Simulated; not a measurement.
# ScCd: one candidate structure, part 3 of 3

Aim: relax ScCd from this start, zinc blende type (F-43m, No. 216), and see where it ends.

DFT PBE, scalar-relativistic, plane waves, PAW. The steps go on from the part before.

### 4 The relaxation

input.yaml reads:

```yaml
crystal:
  lattice:
    - [0.0, 3.2477229067, 3.2477229067]
    - [3.2477229067, 0.0, 3.2477229067]
    - [3.2477229067, 3.2477229067, 0.0]
  atoms:
    - { symbol: Sc, position: [0.0, 0.0, 0.0] }
    - { symbol: Cd, position: [0.25, 0.25, 0.25] }
basis:
  ecutwfc: 420
kpoints:
  mp_grid: { grid: [14, 14, 14] }
hamiltonian:
  xc: pbe
scf:
  occupations: { method: gaussian, width: 0.1 }
output:
  forces: true
  stress: true
  eigenvalues: true
relax:
  adjacent_minimum: "off"
  f_tol: 0.01
  max_steps: 80
  cell: { stress_tol: 0.05 }
```

Launch:

```console
$ dft run input.yaml --threads 1 --pin off --max-ram 2560MiB --backend cpu --events-out ev --progress --plain --runs-dir out
```

Log, shortened:

```text
Warning: RAYON_NUM_THREADS=1 ignored (pool sized by the plan → 1); use --threads N
[...]
Pseudopotentials: kind: paw
Pseudopotential: Sc, paw, valence charge 11, recommended cutoff 420 eV (normal), Sc.paw
Pseudopotential: Cd, paw, valence charge 20, recommended cutoff 420 eV (normal), Cd.paw
Functional definition: PBE
[...]
Crystal: 2 atoms, lattice volume = 68.512 Å³
[...]
  cell:  # Å, volume = 69.0740 Å³
    - [-1.105058809634231e-33, 3.2565780845554038, 3.2565780845554038]
    - [3.2565780845554038, -2.022225775555437e-33, 3.2565780845554038]
    - [3.2565780845554038, 3.2565780845554038, -3.464852982369001e-33]
  atoms:
    - { symbol: Sc, position: [-3.5086384619769344e-34, 3.706308234482677e-34, 2.6191244857010916e-34] }
    - { symbol: Cd, position: [0.25000000000000006, 0.25000000000000006, 0.25000000000000006] }
```

It took 40 s on 1 thread of Arm Neoverse V2, shared host; peak memory 0.44 GiB.

The steps of the relaxation:

| step | energy from step 1 (eV/cell) | largest force component (eV/Å) | pressure (GPa) | volume (Å³) |
| --- | --- | --- | --- | --- |
| 1 | 0.0000 | 0.0000 | 0.23 | 68.51 |
| 2 | -0.0003 | 0.0000 | 0.00 | 69.07 |
| 3 | -0.0004 | 0.0000 | 0.00 | 69.07 |

Step 1 is the start. Step 3 repeats the geometry before it on a plane-wave basis chosen anew for that cell, so its energy need not be comparable with the rows above.

Lengths and angles in the start's conventional setting:

|  | before | after | change |
| --- | --- | --- | --- |
| a (Å) | 6.495 | 6.513 | +0.3 % |
| b (Å) | 6.495 | 6.513 | +0.3 % |
| c (Å) | 6.495 | 6.513 | +0.3 % |
| volume (Å³/atom) | 34.26 | 34.54 | +0.8 % |
| shortest distance (Å) | 2.813 | 2.820 | +0.3 % |
| space group (0.01 Å) | F-43m | F-43m | same |

The run keeps the 24 symmetry operations of the start, so it could not have lowered the symmetry.

### 5 Results

This closing draws on all 3 parts. Changes of volume or cell count from the first structure of part 1.

Formation energies count from the elements, computed with the same settings in runs not shown here.

```
                          quantity                                                                      value
               cell (conventional)  a = 6.513 Å, b = 6.513 Å, c = 6.513 Å, α = 90.00°, β = 90.00°, γ = 90.00°
                       space group                                                            F-43m (No. 216)
                            volume                                                              34.54 Å³/atom
                   gap on the mesh                                                               none (metal)
formation energy from the elements                                                             +0.815 eV/atom
```

**Reading.** The space group stayed F-43m, and from the first guess the volume went from 23.19 to 34.54 Å³/atom. The formation energy of +0.82 eV/atom is positive, so the elements lie lower than this structure; another structure of the compound can lie lower.
